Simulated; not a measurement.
**Te12Mo14S16 interface cell: relaxing the atoms and single point**

Aim: for Te12Mo14S16 interface cell, 2 runs in a chain (relaxing the atoms and single point).

Program: an electronic-structure code. Level of theory: DFT PBE+D3(BJ), scalar-relativistic, plane waves, PAW, and further levels as typed in the inputs. These are calculated values, not measurements.

**1. The system as given**

The structure is triclinic, space group P1 (No. 1). Conventional cell: a = 6.320 Å, b = 10.947 Å, c = 25.540 Å, α = 90.00°, β = 90.00°, γ = 90.00°. S (site symmetry 1) has 3 Mo at 2.40 Å as nearest neighbours. 

Structure file:

```cif
data_structure
_symmetry_space_group_name_H-M 'P 1'
_symmetry_Int_Tables_number 1
_cell_length_a 6.3200
_cell_length_b 10.9466
_cell_length_c 25.5396
_cell_angle_alpha 90.000
_cell_angle_beta 90.000
_cell_angle_gamma 90.000
_cell_volume 1766.89
loop_
_atom_site_label
_atom_site_type_symbol
_atom_site_fract_x
_atom_site_fract_y
_atom_site_fract_z
_atom_site_occupancy
S1 S 0.25000 0.08333 0.29366 1
S2 S 0.00000 0.33333 0.29366 1
S3 S 0.25000 0.58333 0.29366 1
S4 S 0.00000 0.83333 0.29366 1
S5 S 0.75000 0.08333 0.29366 1
S6 S 0.50000 0.33333 0.29366 1
S7 S 0.75000 0.58333 0.29366 1
S8 S 0.50000 0.83333 0.29366 1
Mo1 Mo 0.00000 0.00000 0.35494 1
Mo2 Mo 0.25000 0.25000 0.35494 1
Mo3 Mo 0.00000 0.50000 0.35494 1
Mo4 Mo 0.25000 0.75000 0.35494 1
Mo5 Mo 0.50000 0.00000 0.35494 1
Mo6 Mo 0.75000 0.25000 0.35494 1
Mo7 Mo 0.50000 0.50000 0.35494 1
Mo8 Mo 0.75000 0.75000 0.35494 1
S9 S 0.25000 0.08333 0.41622 1
S10 S 0.00000 0.33333 0.41622 1
S11 S 0.25000 0.58333 0.41622 1
S12 S 0.00000 0.83333 0.41622 1
S13 S 0.75000 0.08333 0.41622 1
S14 S 0.50000 0.33333 0.41622 1
S15 S 0.75000 0.58333 0.41622 1
S16 S 0.50000 0.83333 0.41622 1
Te1 Te 0.88783 0.08333 0.54543 1
Te2 Te 0.88783 0.41667 0.54543 1
Te3 Te 0.88783 0.75000 0.54543 1
Te4 Te 0.38944 0.25000 0.56930 1
Te5 Te 0.38944 0.58333 0.56930 1
Te6 Te 0.38944 0.91667 0.56930 1
Mo9 Mo 0.78041 0.25000 0.62188 1
Mo10 Mo 0.78041 0.58333 0.62188 1
Mo11 Mo 0.78041 0.91667 0.62188 1
Mo12 Mo 0.14480 0.08333 0.62989 1
Mo13 Mo 0.14480 0.41667 0.62989 1
Mo14 Mo 0.14480 0.75000 0.62989 1
Te7 Te 0.53578 0.08333 0.68246 1
Te8 Te 0.53578 0.41667 0.68246 1
Te9 Te 0.53578 0.75000 0.68246 1
Te10 Te 0.03738 0.25000 0.70634 1
Te11 Te 0.03738 0.58333 0.70634 1
Te12 Te 0.03738 0.91667 0.70634 1
```

**2. Relaxing the atoms: Te12Mo14S16 interface cell, no spin**

The input, input.yaml:

```yaml
crystal:
  lattice:
    - [6.32, 0.0, 0.0]
    - [0.0, 10.9465611038, 0.0]
    - [0.0, 0.0, 25.5395697915]
  atoms:
    - { symbol: S, position: [0.25, 0.0833333333, 0.2936619552] }
    - { symbol: S, position: [1.0, 0.3333333333, 0.2936619552] }
    - { symbol: S, position: [0.25, 0.5833333333, 0.2936619552] }
    - { symbol: S, position: [1.0, 0.8333333333, 0.2936619552] }
    - { symbol: S, position: [0.75, 0.0833333333, 0.2936619552] }
    - { symbol: S, position: [0.5, 0.3333333333, 0.2936619552] }
    - { symbol: S, position: [0.75, 0.5833333333, 0.2936619552] }
    - { symbol: S, position: [0.5, 0.8333333333, 0.2936619552] }
    - { symbol: Mo, position: [0.0, 0.0, 0.3549394165] }
    - { symbol: Mo, position: [0.25, 0.25, 0.3549394165] }
    - { symbol: Mo, position: [0.0, 0.5, 0.3549394165] }
    - { symbol: Mo, position: [0.25, 0.75, 0.3549394165] }
    - { symbol: Mo, position: [0.5, 0.0, 0.3549394165] }
    - { symbol: Mo, position: [0.75, 0.25, 0.3549394165] }
    - { symbol: Mo, position: [0.5, 0.5, 0.3549394165] }
    - { symbol: Mo, position: [0.75, 0.75, 0.3549394165] }
    - { symbol: S, position: [0.25, 0.0833333333, 0.4162168778] }
    - { symbol: S, position: [1.0, 0.3333333333, 0.4162168778] }
    - { symbol: S, position: [0.25, 0.5833333333, 0.4162168778] }
    - { symbol: S, position: [1.0, 0.8333333333, 0.4162168778] }
    - { symbol: S, position: [0.75, 0.0833333333, 0.4162168778] }
    - { symbol: S, position: [0.5, 0.3333333333, 0.4162168778] }
    - { symbol: S, position: [0.75, 0.5833333333, 0.4162168778] }
    - { symbol: S, position: [0.5, 0.8333333333, 0.4162168778] }
    - { symbol: Te, position: [0.8878333359, 0.0833333333, 0.5454281381] }
    - { symbol: Te, position: [0.8878333359, 0.4166666667, 0.5454281381] }
    - { symbol: Te, position: [0.8878333359, 0.75, 0.5454281381] }
    - { symbol: Te, position: [0.3894371832, 0.25, 0.5693047427] }
    - { symbol: Te, position: [0.3894371832, 0.5833333333, 0.5693047427] }
    - { symbol: Te, position: [0.3894371832, 0.9166666667, 0.5693047427] }
    - { symbol: Mo, position: [0.7804136815, 0.25, 0.6218765864] }
    - { symbol: Mo, position: [0.7804136815, 0.5833333333, 0.6218765864] }
    - { symbol: Mo, position: [0.7804136815, 0.9166666667, 0.6218765864] }
    - { symbol: Mo, position: [0.1448000066, 0.0833333333, 0.6298895965] }
    - { symbol: Mo, position: [0.1448000066, 0.4166666667, 0.6298895965] }
    - { symbol: Mo, position: [0.1448000066, 0.75, 0.6298895965] }
    - { symbol: Te, position: [0.5357765049, 0.0833333333, 0.6824614402] }
    - { symbol: Te, position: [0.5357765049, 0.4166666667, 0.6824614402] }
    - { symbol: Te, position: [0.5357765049, 0.75, 0.6824614402] }
    - { symbol: Te, position: [0.0373803521, 0.25, 0.7063380448] }
    - { symbol: Te, position: [0.0373803521, 0.5833333333, 0.7063380448] }
    - { symbol: Te, position: [0.0373803521, 0.9166666667, 0.7063380448] }
scf:
  occupations: { method: gaussian, width: 0.05 }
output:
  forces: true
  stress: false
  write_density: true
  write_potential: true
  elf: true
  volumetric_format: npy
kpoints:
  mp_grid: { grid: [4, 2, 1] }
efield:
  axis: 3
  dipole_correction: true
hamiltonian:
  xc: pbe
  dispersion: d3bj
relax:
  f_tol: 0.03
  max_steps: 60
```

Run with:

```bash
$ dft run input.yaml --threads 4 --pin off --max-ram 11776MiB --backend cpu --events-out ev --progress --plain --runs-dir out
```

Standard output:

```text
Warning: RAYON_NUM_THREADS=4 ignored (pool sized by the plan → 4); use --threads N
Engine: dft, x86_64-unknown-linux-gnu
Pseudopotentials: kind: paw
Pseudopotential: S, paw, valence charge 6, recommended cutoff 420 eV (normal), S.paw
Pseudopotential: Mo, paw, valence charge 14, recommended cutoff 420 eV (normal), Mo.paw
Pseudopotential: Te, paw, valence charge 16, recommended cutoff 420 eV (normal), Te.paw
Functional definition: PBE
  parameter kappa = 0.804
  parameter beta = 0.06672455060314922
  exchange = pbe_x(kappa = kappa, mu = beta*pi^2/3)
  correlation = pbe_c(beta = beta)
Crystal: 42 atoms, lattice volume = 1766.885 Å³
Basis set: ecut = 420 eV, 34541 PW (Γ), exchange–correlation on 90×150×360 points (8 copies of the dense FFT grid, shifted against one another)
Bands: 291, of which v1, the nominal top of the filled ones, is band 242 counted from 1 (241 counted from 0)
Symmetry: 1 space group operations
Space group: P1 (ITA 1), of the structure as read, at distance tolerance 1.2e-4 Å
k-points: 6 of 8 (time reversal used)
Non-local potential: S, projectors of the file, l = 0: 2, l = 1: 2, l = 2: 2
Non-local potential: Mo, projectors of the file, l = 0: 3, l = 1: 2, l = 2: 2, l = 3: 1
Non-local potential: Te, projectors of the file, l = 0: 2, l = 1: 2, l = 2: 2, l = 3: 2
PAW form: soft (Blöchl's): semilocal exchange-correlation on the pseudo side does not see the compensation charge
PAW one-centre angular grid: S, 110 points (default); XC on 64 Gauss nodes
PAW one-centre angular grid: Mo, 590 points (default); XC on 64 Gauss nodes
PAW one-centre angular grid: Te, 590 points (default); XC on 64 Gauss nodes
Initial density: superposition of atomic densities (neutral atoms: chi_scale 0, normalization atom), corrected by the library's trained network
Initial wavefunctions: pseudopotential atomic-orbital guess
Functional: x = pbe(κ = 0.804, μ = 0.2195149727645171), c = pbe(β = 0.06672455060314922)
SCF iter   1: F=—  HF=-167618.177622 eV  |F-HF|=—  |Δ(HF+E_count)|=         —  Δρ=4.20e-3  dr2=8.22e-1  ethr=1.77e-3  p=0.218 e·Å  D=2.24e-2 V/Å  ΔV_dip=-0.57 eV  dr2_dipole=5.52e-2  V_vac-E_F(+/−)=4.52/5.09 eV  ⟨swp⟩=7.5  Hψ=7199  notcnv=0  defer=9
efield: sawtooth ramp at fractional position 0.9500 (placed from the atoms, in the widest stretch of the axis that holds none; the zero of the levels goes with the place), width 0.1000; the density the first Hamiltonian is built on has a dipole p = 0.218 e·Å; the dipole correction subtracts the counter field D = 2.24e-2 V/Å, which shifts the + side's vacuum level by -0.57 eV against the − side's; the planar-averaged density in the ramp window peaks in size at 6.6e-5 e/Å³
preconditioner: auto → Resta (q_TF=auto, 2.199 Å⁻¹)  ε∞=4.8  [insulator: Δε(μ)=0.179 eV  Ē_g=7.180 eV  σ=0.050 eV  W_gap=0.99  n_scr=314 (ndim 8)  ℏωp=14.0 eV  f_vac=0.471  D(μ)=0.42/eV (n_scr^D=0)  ε∞_Penn≈4.8  vacuum switching on, ρ_ref=3.7e-3 e/Å³]
SCF iter   2: F=—  HF=-167618.228300 eV  |F-HF|=—  |Δ(HF+E_count)|=   5.07e-2  Δρ=3.04e-3  dr2=4.26e-1  ethr=1.70e-4  p=0.098 e·Å  D=1.00e-2 V/Å  ΔV_dip=-0.26 eV  dr2_dipole=7.82e-3  V_vac-E_F(+/−)=4.83/5.09 eV  ⟨swp⟩=2.7  Hψ=2469  notcnv=0  defer=237
preconditioner: auto → LDOS  [insulator: Δε(μ)=0.158 eV  Ē_g=7.162 eV  σ=0.050 eV  W_gap=0.97  n_scr=314 (ndim 8)  ℏωp=14.0 eV  f_vac=0.470  D(μ)=0.97/eV (n_scr^D=2)  ε∞_Penn≈4.8  β→1.0]
SCF iter   3: F=—  HF=-167618.217227 eV  |F-HF|=—  |Δ(HF+E_count)|=   1.11e-2  Δρ=1.09e-3  dr2=2.43e-2  ethr=8.80e-5  p=0.084 e·Å  D=8.60e-3 V/Å  ΔV_dip=-0.22 eV  dr2_dipole=2.66e-3  V_vac-E_F(+/−)=4.78/5.00 eV  ⟨swp⟩=2.2  Hψ=2012  notcnv=0  defer=237
SCF iter   4: F=—  HF=-167618.252422 eV  |F-HF|=—  |Δ(HF+E_count)|=   3.52e-2  Δρ=1.33e-3  dr2=2.93e-1  ethr=5.02e-6  p=-0.011 e·Å  D=-1.09e-3 V/Å  ΔV_dip=0.03 eV  dr2_dipole=4.36e-2  V_vac-E_F(+/−)=4.80/4.77 eV  ⟨swp⟩=3.0  Hψ=3100  notcnv=0  defer=235
[... 77 lines left out ...]
  atom  32  Mo    -0.00758996     0.00006131     0.01531142
  atom  33  Mo     0.00542097    -0.02354290     0.00211393
  atom  34  Mo     0.00415196    -0.00086945     0.00491311
  atom  35  Mo     0.00595997     0.00448590    -0.00438134
  atom  36  Mo     0.00766725    -0.00416208    -0.00555581
  atom  37  Te    -0.00578821    -0.00014989     0.00649315
  atom  38  Te     0.00435435    -0.00246884    -0.00078536
  atom  39  Te     0.00344005     0.00220643    -0.00050466
  atom  40  Te    -0.00218386    -0.00140382     0.01035276
  atom  41  Te    -0.00571659    -0.00012674     0.00939057
  atom  42  Te    -0.00235662     0.00169515     0.01029952
  max |Σ_I F_I| component: 5.45e-5 eV/Å
--- Band table (eV; the first three rows and the last of 6) ---
[... 4 lines left out ...]
--- Relaxed structure (6 steps of the walk, 4 accepted, 0 SCFs on fresh bases) ---
  F+E_penalty+E_count = -167618.37433790 eV   max|allowed force component| = 2.354e-2 eV/Å
  atoms:
    - { symbol: S, position: [0.24883757745025112, 0.08348024818328194, 0.29672998271902257] }
    - { symbol: S, position: [0.9999660227394854, 0.3340509938371719, 0.297328380756958] }
    - { symbol: S, position: [0.24880391573271854, 0.5831934521695833, 0.2979374840208638] }
    - { symbol: S, position: [0.999811692400651, 0.8328319756737037, 0.29752756338475] }
    - { symbol: S, position: [0.7480683159109494, 0.08352082289151266, 0.2967416502113862] }
    - { symbol: S, position: [0.4995746588608861, 0.3346065462326077, 0.29723563614372206] }
    - { symbol: S, position: [0.7494415891004914, 0.5833117363134332, 0.2980655860048839] }
    - { symbol: S, position: [0.4995748480989071, 0.8318780139499411, 0.2974223407442558] }
    - { symbol: Mo, position: [-0.001022387695560146, 0.0008241305193710793, 0.358088724479385] }
    - { symbol: Mo, position: [0.2507056409294231, 0.24964771575075034, 0.35827179724633845] }
    - { symbol: Mo, position: [-0.0006431268649056415, 0.49980868774643455, 0.35929740479602285] }
    - { symbol: Mo, position: [0.2499202628710034, 0.7498342094786375, 0.3590877558325319] }
    - { symbol: Mo, position: [0.4976482752527657, -0.0006600359696461169, 0.35797882105289375] }
    - { symbol: Mo, position: [0.7488525849364063, 0.2503094856109458, 0.3582073669189227] }
    - { symbol: Mo, position: [0.49874632402629476, 0.5000927312589698, 0.35921988121118065] }
    - { symbol: Mo, position: [0.7498054589535795, 0.7502896211604642, 0.3591109562620457] }
    - { symbol: S, position: [0.24938536411457218, 0.08325785665173009, 0.41983544208282886] }
    - { symbol: S, position: [1.0012023943099126, 0.3311725985053972, 0.41935994041895003] }
    - { symbol: S, position: [0.2486971793646867, 0.583319349673621, 0.420733097273267] }
    - { symbol: S, position: [1.0008306228971464, 0.8356422042976874, 0.41955071108479947] }
    - { symbol: S, position: [0.7456553103373421, 0.08324977241729789, 0.4184085830534439] }
    - { symbol: S, position: [0.4996734084118489, 0.33287385217594684, 0.4202267363895154] }
    - { symbol: S, position: [0.7486545133574272, 0.5835299074220763, 0.4205718333052914] }
    - { symbol: S, position: [0.49983384238251555, 0.8338700580245474, 0.4204227087102261] }
    - { symbol: Te, position: [0.8890128308888816, 0.08316738243529409, 0.5422725417607752] }
    - { symbol: Te, position: [0.8763168754043282, 0.41875810865762675, 0.5418023128203956] }
    - { symbol: Te, position: [0.8755570872029909, 0.7479859227711393, 0.5418280688628089] }
    - { symbol: Te, position: [0.38633893862330076, 0.2492000316383497, 0.5647891064902273] }
    - { symbol: Te, position: [0.38726421253144555, 0.5832547135048025, 0.5649726060713095] }
    - { symbol: Te, position: [0.3863858007939156, 0.9174382783500871, 0.5648365961601919] }
    - { symbol: Mo, position: [0.7844191534323162, 0.25053063771888, 0.6163605885534083] }
    - { symbol: Mo, position: [0.7826597500329798, 0.5833376915786678, 0.6174063041101572] }
    - { symbol: Mo, position: [0.7843240759778595, 0.9160375726587362, 0.6164614967478845] }
    - { symbol: Mo, position: [0.14443932961312506, 0.08328541958190312, 0.6260239469028748] }
    - { symbol: Mo, position: [0.1432347652504445, 0.4166162697651321, 0.6246970227150485] }
    - { symbol: Mo, position: [0.14322814154984195, 0.7499811487775188, 0.6246291453490597] }
    - { symbol: Te, position: [0.5426158298674107, 0.08335820862256212, 0.676592351469685] }
    - { symbol: Te, position: [0.539354853136591, 0.41610501054393173, 0.6766116250039445] }
    - { symbol: Te, position: [0.5392094150499407, 0.7504422476985735, 0.676640053959567] }
    - { symbol: Te, position: [0.04550256493771483, 0.25093393277506065, 0.7004282784094815] }
    - { symbol: Te, position: [0.04924356010638911, 0.5833518523479191, 0.700281605694667] }
    - { symbol: Te, position: [0.04579172032172776, 0.9156129693983527, 0.7004476069150257] }
```

It took 5.1 min on 4 threads of Intel Xeon 6975P-C (Granite Rapids), shared host; peak memory 7.9 GiB.

Step by step:

| step | E - E(step 1) (eV/cell) | largest force component (eV/Å) |
| --- | --- | --- |
| 1 | 0.0000 | 0.4698 |
| 2 | 0.2957 | 1.2058 |
| 3 | -0.1370 | 0.0550 |
| 4 | -0.1432 | 0.1314 |
| 5 | -0.1351 | 0.1235 |
| 6 | -0.1509 | 0.0235 |

Step 1 is the start. Steps 2, 5 were tried and not accepted.

The cell repeats along c, and a dipole correction in the vacuum removes the field between the copies.

Density in a lattice plane of the grid's cell (edges 6.32 and 25.54 Å, at 0.083 of the third edge), which holds S and Te and Mo.

Ten even steps from ' ' (0.00 e/Å³) to '@' (8.70 e/Å³):
```
            
            
            
            
            
      --    
  --  ::    
  --        
..        @@
            
            
  ....  ....
..    ..    
  ....  ....
            
            
            
            
            
            
```
Columns run along the first of these edges and rows up along the second, over one cell in 6 and 20 even steps from the bottom left corner. Atoms in the plane (fractional): S at (0.25, 0.30), S at (0.75, 0.30), S at (0.25, 0.42), S at (0.75, 0.42), Te at (0.89, 0.54), Mo at (0.14, 0.63), Te at (0.54, 0.68).

ELF in the same plane.

Ten even steps from '0' (0.00) to '9' (0.91):
```
000000
000000
000000
000000
000860
225360
175352
272015
422050
800027
099099
188188
422422
177177
099099
011011
000000
000000
000000
000000
```
Columns run along the first of these edges and rows up along the second, over one cell in 6 and 20 even steps from the bottom left corner. Atoms in the plane (fractional): S at (0.25, 0.30), S at (0.75, 0.30), S at (0.25, 0.42), S at (0.75, 0.42), Te at (0.89, 0.54), Mo at (0.14, 0.63), Te at (0.54, 0.68).

Both are smooth fields of the valence electrons: close to the nuclei they are not physical.

Maxima of ELF outside the ion cores: 0.95 beside S, off the lines to its neighbours, 0.9 Å from S; 0.94 in the shell around S, 0.9 Å from S; 0.87 beside Te, off the lines to its neighbours, 1.5 Å from Te.

**3. Single point: PBE, mesh 9×6×1**

It takes the final geometry of step 2.

The input, input.yaml:

```yaml
crystal:
  lattice:
    - [6.32, 0.0, 0.0]
    - [0.0, 10.9465611038, 0.0]
    - [0.0, 0.0, 25.5395697915]
  atoms:
    - { symbol: S, position: [0.2488375775, 0.0834802482, 0.2967299827] }
    - { symbol: S, position: [0.9999660227, 0.3340509938, 0.2973283808] }
    - { symbol: S, position: [0.2488039157, 0.5831934522, 0.297937484] }
    - { symbol: S, position: [0.9998116924, 0.8328319757, 0.2975275634] }
    - { symbol: S, position: [0.7480683159, 0.0835208229, 0.2967416502] }
    - { symbol: S, position: [0.4995746589, 0.3346065462, 0.2972356361] }
    - { symbol: S, position: [0.7494415891, 0.5833117363, 0.298065586] }
    - { symbol: S, position: [0.4995748481, 0.8318780139, 0.2974223407] }
    - { symbol: Mo, position: [-0.0010223877, 0.0008241305, 0.3580887245] }
    - { symbol: Mo, position: [0.2507056409, 0.2496477158, 0.3582717972] }
    - { symbol: Mo, position: [-0.0006431269, 0.4998086877, 0.3592974048] }
    - { symbol: Mo, position: [0.2499202629, 0.7498342095, 0.3590877558] }
    - { symbol: Mo, position: [0.4976482753, -0.000660036, 0.3579788211] }
    - { symbol: Mo, position: [0.7488525849, 0.2503094856, 0.3582073669] }
    - { symbol: Mo, position: [0.498746324, 0.5000927313, 0.3592198812] }
    - { symbol: Mo, position: [0.749805459, 0.7502896212, 0.3591109563] }
    - { symbol: S, position: [0.2493853641, 0.0832578567, 0.4198354421] }
    - { symbol: S, position: [1.0012023943, 0.3311725985, 0.4193599404] }
    - { symbol: S, position: [0.2486971794, 0.5833193497, 0.4207330973] }
    - { symbol: S, position: [1.0008306229, 0.8356422043, 0.4195507111] }
    - { symbol: S, position: [0.7456553103, 0.0832497724, 0.4184085831] }
    - { symbol: S, position: [0.4996734084, 0.3328738522, 0.4202267364] }
    - { symbol: S, position: [0.7486545134, 0.5835299074, 0.4205718333] }
    - { symbol: S, position: [0.4998338424, 0.833870058, 0.4204227087] }
    - { symbol: Te, position: [0.8890128309, 0.0831673824, 0.5422725418] }
    - { symbol: Te, position: [0.8763168754, 0.4187581087, 0.5418023128] }
    - { symbol: Te, position: [0.8755570872, 0.7479859228, 0.5418280689] }
    - { symbol: Te, position: [0.3863389386, 0.2492000316, 0.5647891065] }
    - { symbol: Te, position: [0.3872642125, 0.5832547135, 0.5649726061] }
    - { symbol: Te, position: [0.3863858008, 0.9174382784, 0.5648365962] }
    - { symbol: Mo, position: [0.7844191534, 0.2505306377, 0.6163605886] }
    - { symbol: Mo, position: [0.78265975, 0.5833376916, 0.6174063041] }
    - { symbol: Mo, position: [0.784324076, 0.9160375727, 0.6164614967] }
    - { symbol: Mo, position: [0.1444393296, 0.0832854196, 0.6260239469] }
    - { symbol: Mo, position: [0.1432347653, 0.4166162698, 0.6246970227] }
    - { symbol: Mo, position: [0.1432281415, 0.7499811488, 0.6246291453] }
    - { symbol: Te, position: [0.5426158299, 0.0833582086, 0.6765923515] }
    - { symbol: Te, position: [0.5393548531, 0.4161050105, 0.676611625] }
    - { symbol: Te, position: [0.539209415, 0.7504422477, 0.676640054] }
    - { symbol: Te, position: [0.0455025649, 0.2509339328, 0.7004282784] }
    - { symbol: Te, position: [0.0492435601, 0.5833518523, 0.7002816057] }
    - { symbol: Te, position: [0.0457917203, 0.9156129694, 0.7004476069] }
scf:
  occupations: { method: gaussian, width: 0.03 }
output:
  dos:
    e_range: [-2, 2]
    de: 0.05
    method: { smearing: { sigma: 0.04, scheme: gaussian } }
    projected:
      site_lists:
        s: [0, 1, 2, 3, 4, 5, 6, 7, 8, 9, 10, 11, 12, 13, 14, 15, 16, 17, 18, 19, 20, 21, 22, 23]
        t: [24, 25, 26, 27, 28, 29, 30, 31, 32, 33, 34, 35, 36, 37, 38, 39, 40, 41]
kpoints:
  mp_grid: { grid: [9, 6, 1] }
efield:
  axis: 3
  dipole_correction: true
hamiltonian:
  xc: pbe
```

Run with:

```bash
$ dft run input.yaml --threads 4 --pin off --max-ram 11776MiB --backend cpu --events-out ev --progress --plain --runs-dir out
```

Standard output, cut to the lines that bear on the results:

```text
Warning: RAYON_NUM_THREADS=4 ignored (pool sized by the plan → 4); use --threads N
[...]
[... 5 set-up lines as earlier in the session ...]
[...]
Crystal: 42 atoms, lattice volume = 1766.885 Å³
Basis set: ecut = 420 eV, 34541 PW (Γ)
Bands: 291, of which v1, the nominal top of the filled ones, is band 242 counted from 1 (241 counted from 0)
[... 2 set-up lines as earlier in the session ...]
k-points: 28 of 54 (time reversal used)
[...]
SCF iter   1: F=—  HF=-167601.766667 eV  |F-HF|=—  |Δ(HF+E_count)|=         —  Δρ=4.15e-3  dr2=8.29e-1  ethr=1.77e-3  p=0.221 e·Å  D=2.27e-2 V/Å  ΔV_dip=-0.58 eV  dr2_dipole=5.51e-2  V_vac-E_F(+/−)=4.46/5.04 eV  ⟨swp⟩=7.9  Hψ=34097  notcnv=0  defer=54
[...]
SCF iter  13: F=-167601.812819 eV  HF=-167601.812819 eV  |F-HF|=3.01e-8  |Δ(HF+E_count)|=   8.98e-8  Δρ=1.73e-6  dr2=5.08e-8  ethr=2.07e-11  p=0.056 e·Å  D=5.77e-3 V/Å  ΔV_dip=-0.15 eV  dr2_dipole=5.55e-12  V_vac-E_F(+/−)=4.75/4.90 eV  ⟨swp⟩=10.0  Hψ=35711  notcnv=0
[...]
SCF converged after 13 iterations
Free energy (F): -167601.812819 eV
[...]
E sigma→0 (E₀):  -167601.812618 eV
Entropy (-TS):   -0.000402 eV (-0.010 meV/atom)
Fermi energy:    3.484547 eV
Dipole field:    D = 0.005768 V/Å  (p = 0.056318 e·Å, saw-weighted, corrected)
Work function:   Φ+ = 4.7515 eV   Φ− = 4.8988 eV
Levels:          The Fermi level and band energies are counted from a zero that moves with the ramp; work functions are not
[...]
--- Band table (eV; the first three rows and the last of 28) ---
[...]
```

It took 7.4 min on 4 threads of Intel Xeon 6975P-C (Granite Rapids), shared host; peak memory 8.9 GiB.

**4. Summary of results**

```
step       level  k mesh  energy (eV)  gap on the mesh (eV)     time
   2  PBE+D3(BJ)   4×2×1  -167618.372                  0.10  5.1 min
   3         PBE   9×6×1  -167601.813                  0.08  7.4 min
```

Totals of different systems or levels have different zeros; only balanced differences at one level mean anything.

What this shows: These runs have no spin-orbit coupling; with Te it would split and shift bands.
